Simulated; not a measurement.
# ZnAuC2N2: from a guess to a relaxed structure, part 2 of 4

Where does this trial cell of ZnAuC2N2 go when cell and atoms are let free?

DFT PBE, scalar-relativistic, plane waves, PAW.

### 4 Coarse relaxation

Input file input.yaml:

```yaml
crystal:
  lattice:
    - [3.76893453, 0.0, 0.0]
    - [1.68605213, 3.63438007, 0.0]
    - [0.86326955, 0.94617466, 9.01924519]
  atoms:
    - { symbol: Zn, position: [0.0, 0.0, 0.0] }
    - { symbol: C, position: [0.18814408, 0.81185592, 0.81185592] }
    - { symbol: C, position: [0.81185592, 0.18814408, 0.18814408] }
    - { symbol: Au, position: [0.5, 0.5, 0.5] }
    - { symbol: "N", position: [0.3029738, 0.6970262, 0.6970262] }
    - { symbol: "N", position: [0.6970262, 0.3029738, 0.3029738] }
basis:
  ecutwfc: 420
kpoints:
  mp_grid: { grid: [6, 6, 2] }
hamiltonian:
  xc: pbe
scf:
  occupations: { method: gaussian, width: 0.1 }
  lower_state_search: "off"
output:
  forces: true
  stress: true
  eigenvalues: true
relax:
  adjacent_minimum: "off"
  f_tol: 0.04
  max_steps: 70
  cell: { stress_tol: 0.4 }
```

Command:

```sh
> dft run input.yaml --threads 1 --pin off --max-ram 2560MiB --backend cpu --events-out ev --progress --plain --runs-dir out
```

Log:

```text
Warning: RAYON_NUM_THREADS=1 ignored (pool sized by the plan → 1); use --threads N
Engine: dft, x86_64-unknown-linux-gnu
Pseudopotentials: kind: paw
Pseudopotential: Zn, paw, valence charge 12, recommended cutoff 420 eV (normal), Zn.paw
Pseudopotential: C, paw, valence charge 4, recommended cutoff 420 eV (normal), C.paw
Pseudopotential: Au, paw, valence charge 19, recommended cutoff 420 eV (normal), Au.paw
Pseudopotential: N, paw, valence charge 5, recommended cutoff 420 eV (normal), N.paw
Functional definition: PBE
  parameter kappa = 0.804
  parameter beta = 0.06672455060314922
  exchange = pbe_x(kappa = kappa, mu = beta*pi^2/3)
  correlation = pbe_c(beta = beta)
Crystal: 6 atoms, lattice volume = 123.543 Å³
Basis set: ecut = 420 eV, 2411 PW (Γ), exchange–correlation on 54×54×128 points (8 copies of the dense FFT grid, shifted against one another)
Bands: 31, of which v1, the nominal top of the filled ones, is band 25 counted from 1 (24 counted from 0)
Symmetry: 2 space group operations
Space group: P-1 (ITA 2), of the structure as read, at distance tolerance 5.0e-5 Å
k-points: 40 of 72
Non-local potential: Zn, projectors of the file, l = 0: 2, l = 1: 2, l = 2: 3, l = 3: 1
Non-local potential: C, projectors of the file, l = 0: 2, l = 1: 2, l = 2: 1
Non-local potential: Au, projectors of the file, l = 0: 3, l = 1: 2, l = 2: 2, l = 3: 1
Non-local potential: N, projectors of the file, l = 0: 2, l = 1: 2, l = 2: 1
PAW form: soft (Blöchl's): semilocal exchange-correlation on the pseudo side does not see the compensation charge
PAW one-centre angular grid: Zn, 590 points (default); XC on 64 Gauss nodes
PAW one-centre angular grid: C, 110 points (default); XC on 64 Gauss nodes
PAW one-centre angular grid: Au, 590 points (default); XC on 64 Gauss nodes
PAW one-centre angular grid: N, 110 points (default); XC on 64 Gauss nodes
Initial density: superposition of atomic densities (neutral atoms: chi_scale 0, normalization atom), corrected by the library's trained network
Initial wavefunctions: pseudopotential atomic-orbital guess
Functional: x = pbe(κ = 0.804, μ = 0.2195149727645171), c = pbe(β = 0.06672455060314922)
SCF iter   1: F=—  HF=-17734.544599 eV  |F-HF|=—  |Δ(HF+E_count)|=         —  Δρ=9.85e-3  dr2=4.90e-1  ethr=1.77e-3  ⟨swp⟩=5.7  Hψ=5454  notcnv=0
preconditioner: auto → LDOS  [metal: Δε(μ)=0.025 eV  Ē_g=10.369 eV  σ=0.100 eV  W_gap=0.14  n_scr=32 (ndim 8)  ℏωp=21.4 eV  f_vac=0.127  D(μ)=1.80/eV (n_scr^D=4)  β→1.0]
SCF iter   2: F=—  HF=-17734.450502 eV  |F-HF|=—  |Δ(HF+E_count)|=   9.41e-2  Δρ=8.40e-3  dr2=1.93e-1  ethr=9.99e-4  ⟨swp⟩=2.2  Hψ=2266  notcnv=0  defer=47
SCF iter   3: F=—  HF=-17734.442670 eV  |F-HF|=—  |Δ(HF+E_count)|=   7.83e-3  Δρ=7.01e-3  dr2=7.09e-2  ethr=3.94e-4  ⟨swp⟩=2.0  Hψ=2227  notcnv=0  defer=47
SCF iter   4: F=—  HF=-17734.425492 eV  |F-HF|=—  |Δ(HF+E_count)|=   1.72e-2  Δρ=2.97e-3  dr2=9.22e-3  ethr=1.45e-4  ⟨swp⟩=2.0  Hψ=2571  notcnv=0  defer=46
SCF iter   5: F=—  HF=-17734.423292 eV  |F-HF|=—  |Δ(HF+E_count)|=   2.20e-3  Δρ=1.42e-3  dr2=1.58e-3  ethr=1.88e-5  ⟨swp⟩=2.0  Hψ=2103  notcnv=0  defer=46
SCF iter   6: F=—  HF=-17734.422971 eV  |F-HF|=—  |Δ(HF+E_count)|=   3.22e-4  Δρ=2.51e-4  dr2=6.48e-5  ethr=3.23e-6  ⟨swp⟩=2.0  Hψ=1915  notcnv=0  defer=46
SCF iter   7: F=—  HF=-17734.423015 eV  |F-HF|=—  |Δ(HF+E_count)|=   4.43e-5  Δρ=8.98e-5  dr2=1.04e-5  ethr=1.32e-7  ⟨swp⟩=2.0  Hψ=1923  notcnv=0  defer=46
SCF iter   8: F=—  HF=-17734.423023 eV  |F-HF|=—  |Δ(HF+E_count)|=   8.19e-6  Δρ=2.19e-5  dr2=6.30e-7  ethr=2.12e-8  ⟨swp⟩=2.3  Hψ=1863  notcnv=0  defer=46
SCF iter   9: F=-17734.423024 eV  HF=-17734.423024 eV  |F-HF|=4.53e-8  |Δ(HF+E_count)|=   8.36e-7  Δρ=5.39e-6  dr2=2.41e-8  ethr=2.04e-10  ⟨swp⟩=10.3  Hψ=5839  notcnv=0
SCF 1 converged in 9 iterations: F = -17734.423024 eV  dr2 = 2.41e-8
relax step   1: F+E_penalty+E_count = -17734.42302393 eV  Δ(F+E_penalty+E_count) = +0.000e0 eV  max|allowed force component| = 1.204e0 eV/Å  Δτ_max = 0.0000 Å  P = -3.555 GPa  Ω = 123.543 Å³  (9 SCF iters, dr2 threshold 1.00e-7 eV, accepted)
Crystal: 6 atoms, lattice volume = 116.284 Å³
Basis set: ecut = 420 eV, 2267 PW (Γ), exchange–correlation on 54×54×128 points (8 copies of the dense FFT grid, shifted against one another)
Initial density: handed on by an earlier stage of this run
Initial wavefunctions: those handed on with the density
iter 1 solved again at ethr=4.40e-4 eV; its pass at ethr=3.10e-3 eV (dr2=2.15e-1 eV) is discarded
SCF iter   1: F=—  HF=-17734.685311 eV  |F-HF|=—  |Δ(HF+E_count)|=         —  Δρ=9.02e-3  dr2=2.14e-1  ethr=4.40e-4  ⟨swp⟩=1.1  Hψ=7406  notcnv=0
preconditioner: auto → LDOS  [metal: Δε(μ)=0.114 eV  Ē_g=10.587 eV  σ=0.100 eV  W_gap=0.48  n_scr=32 (ndim 8)  ℏωp=22.0 eV  f_vac=0.084  D(μ)=1.53/eV (n_scr^D=4)  β→1.0]
SCF iter   2: F=—  HF=-17734.667460 eV  |F-HF|=—  |Δ(HF+E_count)|=   1.79e-2  Δρ=7.72e-3  dr2=9.21e-2  ethr=4.38e-4  ⟨swp⟩=2.2  Hψ=2413  notcnv=0  defer=5
SCF iter   3: F=—  HF=-17734.647182 eV  |F-HF|=—  |Δ(HF+E_count)|=   2.03e-2  Δρ=1.94e-3  dr2=6.67e-3  ethr=1.88e-4  ⟨swp⟩=2.1  Hψ=2528  notcnv=0  defer=33
SCF iter   4: F=—  HF=-17734.646131 eV  |F-HF|=—  |Δ(HF+E_count)|=   1.05e-3  Δρ=5.70e-4  dr2=5.61e-4  ethr=1.36e-5  ⟨swp⟩=2.0  Hψ=2004  notcnv=0  defer=33
SCF iter   5: F=—  HF=-17734.646068 eV  |F-HF|=—  |Δ(HF+E_count)|=   6.28e-5  Δρ=5.78e-4  dr2=3.15e-4  ethr=1.14e-6  ⟨swp⟩=2.0  Hψ=1993  notcnv=0  defer=33
SCF iter   6: F=—  HF=-17734.645956 eV  |F-HF|=—  |Δ(HF+E_count)|=   1.13e-4  Δρ=1.17e-4  dr2=2.58e-5  ethr=6.44e-7  ⟨swp⟩=2.0  Hψ=1755  notcnv=0  defer=33
SCF iter   7: F=—  HF=-17734.645957 eV  |F-HF|=—  |Δ(HF+E_count)|=   1.12e-6  Δρ=3.14e-5  dr2=1.14e-6  ethr=5.26e-8  ⟨swp⟩=2.2  Hψ=1764  notcnv=0  defer=33
SCF iter   8: F=-17734.645957 eV  HF=-17734.645957 eV  |F-HF|=1.33e-8  |Δ(HF+E_count)|=   4.95e-7  Δρ=8.60e-6  dr2=7.91e-8  ethr=1.22e-9  ⟨swp⟩=10.4  Hψ=6780  notcnv=0
SCF 2 converged in 8 iterations: F = -17734.645957 eV  dr2 = 7.91e-8
relax step   2: F+E_penalty+E_count = -17734.64595714 eV  Δ(F+E_penalty+E_count) = -2.229e-1 eV  max|allowed force component| = 4.154e-1 eV/Å  Δτ_max = 0.0220 Å  P = -1.766 GPa  Ω = 116.284 Å³  energy of the carried Pulay correction = +1.234e-2 eV  (8 SCF iters, dr2 threshold 6.00e-7 eV, accepted)
Crystal: 6 atoms, lattice volume = 110.062 Å³
Basis set: ecut = 420 eV, 2169 PW (Γ), exchange–correlation on 54×54×128 points (8 copies of the dense FFT grid, shifted against one another)
iter 1 solved again at ethr=5.99e-4 eV; its pass at ethr=3.10e-3 eV (dr2=2.93e-1 eV) is discarded
SCF iter   1: F=—  HF=-17734.806894 eV  |F-HF|=—  |Δ(HF+E_count)|=         —  Δρ=1.14e-2  dr2=2.94e-1  ethr=5.99e-4  ⟨swp⟩=1.6  Hψ=8036  notcnv=0
preconditioner: auto → LDOS  [metal: Δε(μ)=0.084 eV  Ē_g=10.757 eV  σ=0.100 eV  W_gap=0.44  n_scr=32 (ndim 8)  ℏωp=22.7 eV  f_vac=0.074  D(μ)=1.15/eV (n_scr^D=4)  β→1.0]
SCF iter   2: F=—  HF=-17734.812279 eV  |F-HF|=—  |Δ(HF+E_count)|=   5.39e-3  Δρ=1.24e-2  dr2=2.59e-1  ethr=5.99e-4  ⟨swp⟩=3.0  Hψ=2798  notcnv=0  defer=10
SCF iter   3: F=—  HF=-17734.762556 eV  |F-HF|=—  |Δ(HF+E_count)|=   4.97e-2  Δρ=1.34e-3  dr2=2.60e-3  ethr=5.28e-4  ⟨swp⟩=2.6  Hψ=2501  notcnv=0  defer=44
SCF iter   4: F=—  HF=-17734.762207 eV  |F-HF|=—  |Δ(HF+E_count)|=   3.49e-4  Δρ=4.27e-4  dr2=3.09e-4  ethr=5.32e-6  ⟨swp⟩=2.0  Hψ=2122  notcnv=0  defer=44
SCF iter   5: F=—  HF=-17734.762165 eV  |F-HF|=—  |Δ(HF+E_count)|=   4.25e-5  Δρ=2.12e-4  dr2=6.34e-5  ethr=6.31e-7  ⟨swp⟩=2.0  Hψ=2051  notcnv=0  defer=44
SCF iter   6: F=—  HF=-17734.762160 eV  |F-HF|=—  |Δ(HF+E_count)|=   4.10e-6  Δρ=1.48e-4  dr2=1.79e-5  ethr=1.29e-7  ⟨swp⟩=3.1  Hψ=2206  notcnv=0  defer=44
SCF iter   7: F=—  HF=-17734.762155 eV  |F-HF|=—  |Δ(HF+E_count)|=   5.48e-6  Δρ=4.19e-5  dr2=1.56e-6  ethr=3.65e-8  ⟨swp⟩=3.0  Hψ=2011  notcnv=0  defer=44
SCF iter   8: F=-17734.762155 eV  HF=-17734.762155 eV  |F-HF|=1.07e-7  |Δ(HF+E_count)|=   2.89e-7  Δρ=1.23e-5  dr2=1.29e-7  ethr=1.22e-9  ⟨swp⟩=12.7  Hψ=7692  notcnv=0
SCF 3 converged in 8 iterations: F = -17734.762155 eV  dr2 = 1.29e-7
relax step   3: F+E_penalty+E_count = -17734.76215537 eV  Δ(F+E_penalty+E_count) = -1.162e-1 eV  max|allowed force component| = 4.956e-1 eV/Å  Δτ_max = 0.0262 Å  P = -0.159 GPa  Ω = 110.062 Å³  energy of the carried Pulay correction = +2.353e-2 eV  (8 SCF iters, dr2 threshold 6.00e-7 eV, accepted)
[... from here on, the SCF cycles and remarks between the steps are left out ...]
relax step   4: F+E_penalty+E_count = -17734.83295569 eV  Δ(F+E_penalty+E_count) = -7.080e-2 eV  max|allowed force component| = 3.186e-1 eV/Å  Δτ_max = 0.0243 Å  P = +0.120 GPa  Ω = 105.875 Å³  energy of the carried Pulay correction = +3.140e-2 eV  (8 SCF iters, dr2 threshold 6.00e-7 eV, accepted)
relax step   5: F+E_penalty+E_count = -17734.87841578 eV  Δ(F+E_penalty+E_count) = -4.546e-2 eV  max|allowed force component| = 8.722e-2 eV/Å  Δτ_max = 0.0142 Å  P = -0.292 GPa  Ω = 103.411 Å³  energy of the carried Pulay correction = +3.617e-2 eV  (8 SCF iters, dr2 threshold 6.00e-7 eV, accepted)
relax step   6: F+E_penalty+E_count = -17734.89219685 eV  Δ(F+E_penalty+E_count) = -1.378e-2 eV  max|allowed force component| = 1.991e-1 eV/Å  Δτ_max = 0.0503 Å  P = -0.255 GPa  Ω = 102.347 Å³  energy of the carried Pulay correction = +3.827e-2 eV  (8 SCF iters, dr2 threshold 6.00e-7 eV, accepted)
relax step   7: F+E_penalty+E_count = -17734.89851038 eV  Δ(F+E_penalty+E_count) = -6.314e-3 eV  max|allowed force component| = 1.202e-1 eV/Å  Δτ_max = 0.0092 Å  P = +0.207 GPa  Ω = 101.750 Å³  energy of the carried Pulay correction = +3.945e-2 eV  (7 SCF iters, dr2 threshold 6.00e-7 eV, accepted)
relax step   8: F+E_penalty+E_count = -17734.89550487 eV  Δ(F+E_penalty+E_count) = +3.006e-3 eV  max|allowed force component| = 5.915e-1 eV/Å  Δτ_max = 0.0239 Å  P = -0.785 GPa  Ω = 100.620 Å³  energy of the carried Pulay correction = +4.170e-2 eV  (7 SCF iters, dr2 threshold 6.00e-7 eV, rejected (line search))
relax step   9: F+E_penalty+E_count = -17734.89942987 eV  Δ(F+E_penalty+E_count) = -9.195e-4 eV  max|allowed force component| = 4.025e-3 eV/Å  Δτ_max = 0.0064 Å  P = -0.004 GPa  Ω = 101.657 Å³  energy of the carried Pulay correction = +3.963e-2 eV  (9 SCF iters, accepted)
relax step  10: F+E_penalty+E_count = -17734.93319111 eV  Δ(F+E_penalty+E_count) = -3.376e-2 eV  max|allowed force component| = 1.577e-2 eV/Å  Δτ_max = 0.0000 Å  P = +0.350 GPa  Ω = 101.657 Å³  stress off target by 1.41e0 GPa  SCF on the basis re-selected at this cell (its energy is not comparable with the rows above)  (7 SCF iters)
relax step  11: F+E_penalty+E_count = -17734.95175113 eV  Δ(F+E_penalty+E_count) = -1.856e-2 eV  max|allowed force component| = 5.196e-2 eV/Å  Δτ_max = 0.0259 Å  P = +0.400 GPa  Ω = 101.017 Å³  energy of the carried Pulay correction = +1.416e-3 eV  (7 SCF iters, dr2 threshold 6.00e-7 eV, accepted)
relax step  12: F+E_penalty+E_count = -17734.96029287 eV  Δ(F+E_penalty+E_count) = -8.542e-3 eV  max|allowed force component| = 1.476e-2 eV/Å  Δτ_max = 0.0077 Å  P = +0.063 GPa  Ω = 101.440 Å³  energy of the carried Pulay correction = +6.249e-4 eV  (6 SCF iters, dr2 threshold 6.00e-7 eV, accepted)
relax step  13: F+E_penalty+E_count = -17734.96189635 eV  Δ(F+E_penalty+E_count) = -1.603e-3 eV  max|allowed force component| = 1.645e-2 eV/Å  Δτ_max = 0.0057 Å  P = +0.002 GPa  Ω = 101.318 Å³  energy of the carried Pulay correction = +9.077e-4 eV  (8 SCF iters, accepted)
iter 1 solved again at ethr=1.29e-7 eV; its pass at ethr=3.10e-3 eV (dr2=6.30e-5 eV) is discarded
SCF iter   1: F=—  HF=-17734.964267 eV  |F-HF|=—  |Δ(HF+E_count)|=         —  Δρ=5.26e-4  dr2=1.59e-5  ethr=1.29e-7  ⟨swp⟩=3.5  Hψ=8794  notcnv=0
SCF iter   2: F=—  HF=-17734.968211 eV  |F-HF|=—  |Δ(HF+E_count)|=   3.94e-3  Δρ=6.48e-5  dr2=3.46e-6  ethr=3.25e-8  ⟨swp⟩=2.0  Hψ=2063  notcnv=0
SCF iter   3: F=—  HF=-17734.968208 eV  |F-HF|=—  |Δ(HF+E_count)|=   2.90e-6  Δρ=7.07e-5  dr2=3.24e-6  ethr=7.07e-9  ⟨swp⟩=2.0  Hψ=2055  notcnv=0
SCF iter   4: F=—  HF=-17734.968207 eV  |F-HF|=—  |Δ(HF+E_count)|=   7.77e-7  Δρ=2.03e-5  dr2=3.58e-7  ethr=6.61e-9  ⟨swp⟩=2.0  Hψ=1605  notcnv=0
SCF iter   5: F=—  HF=-17734.968207 eV  |F-HF|=—  |Δ(HF+E_count)|=   1.04e-7  Δρ=5.74e-6  dr2=2.16e-8  ethr=7.30e-10  ⟨swp⟩=2.0  Hψ=1858  notcnv=0
SCF iter   6: F=—  HF=-17734.968207 eV  |F-HF|=—  |Δ(HF+E_count)|=   5.62e-9  Δρ=1.91e-6  dr2=5.24e-9  ethr=4.40e-11  ⟨swp⟩=2.0  Hψ=2054  notcnv=0
SCF iter   7: F=-17734.968207 eV  HF=-17734.968207 eV  |F-HF|=2.15e-10  |Δ(HF+E_count)|=  4.80e-10  Δρ=3.32e-7  dr2=8.17e-11  ethr=7.84e-12  ⟨swp⟩=4.3  Hψ=4103  notcnv=0
SCF 14 converged in 7 iterations: F = -17734.968207 eV  dr2 = 8.17e-11
relax step  14: F+E_penalty+E_count = -17734.96820704 eV  Δ(F+E_penalty+E_count) = -6.311e-3 eV  max|allowed force component| = 1.792e-2 eV/Å  Δτ_max = 0.0000 Å  P = +0.087 GPa  Ω = 101.318 Å³  stress off target by 3.28e-1 GPa  SCF on the basis re-selected at this cell (its energy is not comparable with the rows above)  (7 SCF iters)
basis re-selected at this cell: Δ(F+E_penalty+E_count) = -6.311e-3 eV, ΔP = +0.085 GPa vs the last step (what re-selecting the basis moved, of the pressure what is left beyond the Pulay correction that the steps carried, after the strain that the cell walked since its last selection, with what the two solves' SCF thresholds leave and, on support functions, any second-order correction that the steps lacked; it is no measure of the basis error at this ecutwfc). This SCF's stress stands 3.28e-1 GPa from its target on what of the cell is left free (relax.cell.stress_tol is 4.00e-1 GPa) and its largest allowed force component is 1.79e-2 eV/Å (relax.f_tol is 4.00e-2 eV/Å): within both
SCF converged after 7 iterations
Free energy (F): -17734.968207 eV
Harris-Foulkes:  -17734.968207 eV  (|F-HF|=2.15e-10)
Internal energy: -17734.965041 eV  (E = F + TS)
E sigma→0 (E₀):  -17734.966624 eV
Entropy (-TS):   -0.003166 eV (-0.528 meV/atom)
Fermi energy:    6.163104 eV
--- Per-component energies (eV) ---
  E_band       = -559.441805
  E_kinetic    = 1162.044560
  E_local      = -6208.764746  (includes V_loc(G=0)·N_el)
  E_nonlocal   = 832.581517
  E_hartree    = 2521.688916
  E_xc         = -573.326486
  E_vxc        = -587.472791  (∫ρ·V_xc dr)
  E_paw        = -11982.536881  (= ΣΔE_a)
  E_vpaw       = -801.209324  (= ΣTr[D̂ρ^β])
  E_aug_tail   = 0.001230  (compensation charges beyond the density's cutoff)
  E_ewald      = -3486.653151
  E_smearing   = -0.003166  (= −TS)
  E_closure    = 0.000000  (closes the sum)
  Σ components = -17734.968207   (vs F -17734.968207, Δ=0.00e0)
--- Forces (eV/Å), atoms counted from 1 ---
  atom   1  Zn     0.00000000     0.00000000     0.00000000
  atom   2  C     -0.00136720     0.01357328     0.01675558
  atom   3  C      0.00136720    -0.01357328    -0.01675558
  atom   4  Au     0.00000000     0.00000000     0.00000000
  atom   5  N      0.00194976    -0.01342054    -0.01792449
  atom   6  N     -0.00194976     0.01342054     0.01792449
  max |Σ_I F_I| component: 0.00e0 eV/Å
--- Stress (GPa, compression-positive) ---
        0.017701      -0.002467       0.045247
       -0.002467       0.037045      -0.183223
        0.045247      -0.183223       0.205833
  P = ⅓ Tr σ = 0.0869 GPa (0.869 kbar)
--- Band table (eV; the first three rows and the last of 40) ---
  k-point 0: bands = ["-99.6284", "-51.5367", "-50.8363", "-50.8353", "-13.2272", "-13.0863", "-5.2818", "-3.6780", "-2.8735", "-2.0534", "-2.0519", "-1.9443", "-1.9403", "-1.3265", "-0.2550", "0.6668", "0.7010", "0.8973", "1.5849", "1.5947", "2.2471", "2.2695", "3.2573", "3.2618", "7.6019", "9.4244", "9.4399", "10.0055", "10.7057", "10.7171", "11.8214"]
  k-point 1: bands = ["-99.6284", "-51.5367", "-50.8362", "-50.8353", "-13.2165", "-13.0979", "-4.8882", "-4.5893", "-2.0592", "-2.0503", "-2.0241", "-1.9443", "-1.9403", "-0.9895", "-0.9804", "0.6186", "0.6437", "0.8934", "1.7101", "1.7192", "2.2471", "2.2695", "3.1615", "3.1664", "7.8742", "9.7097", "9.9716", "9.9829", "10.1107", "10.1213", "11.8869"]
  k-point 2: bands = ["-99.6283", "-51.5363", "-50.8400", "-50.8371", "-13.1691", "-13.0345", "-5.1374", "-3.8679", "-2.5245", "-2.0923", "-2.0609", "-1.9567", "-1.9067", "-1.0863", "-0.3032", "0.4723", "0.6168", "0.9489", "1.5289", "1.6223", "2.2399", "2.4661", "3.0105", "3.1857", "7.3575", "9.1929", "9.3143", "9.6266", "10.1779", "10.4884", "12.5032"]
  k-point 39: bands = ["-99.6281", "-51.5351", "-50.8531", "-50.8398", "-12.9921", "-12.8743", "-4.6141", "-4.2171", "-2.2587", "-2.0919", "-2.0251", "-1.7897", "-1.6459", "-0.7074", "-0.2908", "0.2194", "0.3778", "0.5569", "1.4112", "1.5427", "2.0808", "2.9614", "3.1858", "4.5483", "5.6408", "6.7781", "9.2397", "9.5819", "9.8493", "10.5666", "11.1485"]
--- Relaxed structure (12 steps of the walk, 11 accepted, 2 SCFs on fresh bases) ---
  F+E_penalty+E_count = -17734.96820704 eV   max|allowed force component| = 1.792e-2 eV/Å   (the final SCF, on the basis selected at the relaxed cell)
  cell:  # Å, volume = 101.3177 Å³
    - [3.4308912666194464, 0.10986015723095263, 0.15038209076915943]
    - [1.6407647956170137, 2.9653167093172534, -0.47610637438248826]
    - [1.1732928153519628, -0.5641190855189664, 10.303070337975036]
  atoms:
    - { symbol: Zn, position: [0.0, 0.0, 0.0] }
    - { symbol: C, position: [0.18768495275555647, 0.8115199988376713, 0.813415636251463] }
    - { symbol: C, position: [0.8123150472444435, 0.1884800011623287, 0.18658436374853707] }
    - { symbol: Au, position: [0.4999999999999999, 0.5, 0.5000000000000001] }
    - { symbol: N, position: [0.30554360230548727, 0.6944070872792479, 0.6961895319574348] }
    - { symbol: N, position: [0.6944563976945125, 0.3055929127207521, 0.3038104680425653] }
```

Run time: 100 s. Hardware: 1 thread of Intel Xeon at 2.80GHz (Skylake/Cascade Lake), shared host; peak memory 0.53 GiB.

The steps of the relaxation:

| step | E - E(step 1) (eV/cell) | largest force component (eV/Å) | pressure (GPa) | volume (Å³) |
| --- | --- | --- | --- | --- |
| 1 | 0.0000 | 1.2041 | -3.56 | 123.54 |
| 2 | -0.2229 | 0.4154 | -1.77 | 116.28 |
| 3 | -0.3391 | 0.4956 | -0.16 | 110.06 |
| 4 | -0.4099 | 0.3186 | 0.12 | 105.88 |
| 5 | -0.4554 | 0.0872 | -0.29 | 103.41 |
| 6 | -0.4692 | 0.1991 | -0.26 | 102.35 |
| 7 | -0.4755 | 0.1202 | 0.21 | 101.75 |
| 8 | -0.4725 | 0.5915 | -0.79 | 100.62 |
| 9 | -0.4764 | 0.0040 | 0.00 | 101.66 |
| 10 | -0.5102 | 0.0158 | 0.35 | 101.66 |
| 11 | -0.5287 | 0.0520 | 0.40 | 101.02 |
| 12 | -0.5373 | 0.0148 | 0.06 | 101.44 |
| 13 | -0.5389 | 0.0165 | 0.00 | 101.32 |
| 14 | -0.5452 | 0.0179 | 0.09 | 101.32 |

Step 1 is the start. Steps 10, 14 each repeat the geometry before them on a plane-wave basis chosen anew, so the energy can jump there without any move. Step 8 was tried and not accepted.

|  | before | after | change |
| --- | --- | --- | --- |
| a (Å) | 3.769 | 3.436 | -8.8 % |
| b (Å) | 4.006 | 3.422 | -14.6 % |
| c (Å) | 9.110 | 10.385 | +14.0 % |
| α (°) | 82.29 | 97.52 | +18.5 % |
| β (°) | 84.56 | 81.11 | -4.1 % |
| γ (°) | 65.11 | 59.98 | -7.9 % |
| volume (Å³/atom) | 20.59 | 16.89 | -18.0 % |
| shortest distance (Å) | 1.170 | 1.168 | -0.2 % |
| space group (0.01 Å) | P-1 | P-1 | same |

Forces and stress were held to the start's 2 operations: a distortion of lower symmetry was not tested.

### 5 Spin check on a coarse mesh

Input file input.yaml:

```yaml
crystal:
  lattice:
    - [3.4222638094, 0.0, 0.0]
    - [1.7030924586, 2.9749199615, 0.0]
    - [0.3434510263, 0.3360860366, 9.951685056]
  atoms:
    - { symbol: Zn, position: [0.0, 0.0, 0.0] }
    - { symbol: C, position: [0.9992049516, 0.998899411, 0.8134156363] }
    - { symbol: C, position: [0.0007950484, 0.001100589, 0.1865843637] }
    - { symbol: Au, position: [0.0, 0.0, 0.5], spin: 1.0 }
    - { symbol: "N", position: [0.9999506896, 0.9982668657, 0.696189532] }
    - { symbol: "N", position: [4.93104e-05, 0.0017331343, 0.303810468] }
basis:
  ecutwfc: 420
kpoints:
  mp_grid: { grid: [6, 6, 2] }
hamiltonian:
  xc: pbe
scf:
  occupations: { method: gaussian, width: 0.1 }
  lower_state_search: "off"
output:
  forces: true
  stress: true
  eigenvalues: true
  populations: true
magnetization:
  spin_polarized: true
```

Command:

```sh
> dft run input.yaml --threads 1 --pin off --max-ram 2560MiB --backend cpu --events-out ev --progress --plain --runs-dir out
```

Log, shortened:

```text
[...]
SCF converged after 18 iterations
Magnetization: -0.0000 μB (24.5000 up, 24.5000 down)
Absolute magnetization: 0.0000 μB (∫|ρ↑−ρ↓|, with the PAW one-centre terms)
Spin contamination: 0.0000 ħ² per cell (⟨S²⟩ above its minimum at these occupations)
[...]
        0.019785       0.075675      -0.170734
       -0.174083      -0.170734       0.048189
  P = ⅓ Tr σ = 0.0827 GPa (0.827 kbar)
--- Band table (eV; the first three rows and the last of 80) ---
[...]
--- Löwdin populations: 6 sites ---
  site symbol       q [e]    m [muB]
     0     Zn     10.6952    -0.0000
     1      C      4.3524    -0.0000
     2      C      4.3524    -0.0000
     3     Au     18.4775    -0.0000
     4      N      5.2386    -0.0000
     5      N      5.2386    -0.0000
  spilling = 0.013168 (of n_electrons = 49.000000)
```

Wall time 19 s (1 thread of Intel Xeon at 2.80GHz (Skylake/Cascade Lake), shared host); peak memory 0.56 GiB.

Site by site:

```
atom  Löwdin electrons
 Zn1             10.70
  C2              4.35
  C3              4.35
 Au4             18.48
  N5              5.24
  N6              5.24
```

The Löwdin counts miss 0.65 of the 49 electrons, which the atomic orbitals do not span, so they are no charges.

The same cell is solved with trial moments on Au. The largest site moment that stays is 0.00 μB and the cell's total 0.00 μB. The workflow keeps spin only above 0.25 μB on a site, so the next run goes without spin.

[end of part 2 of 4]
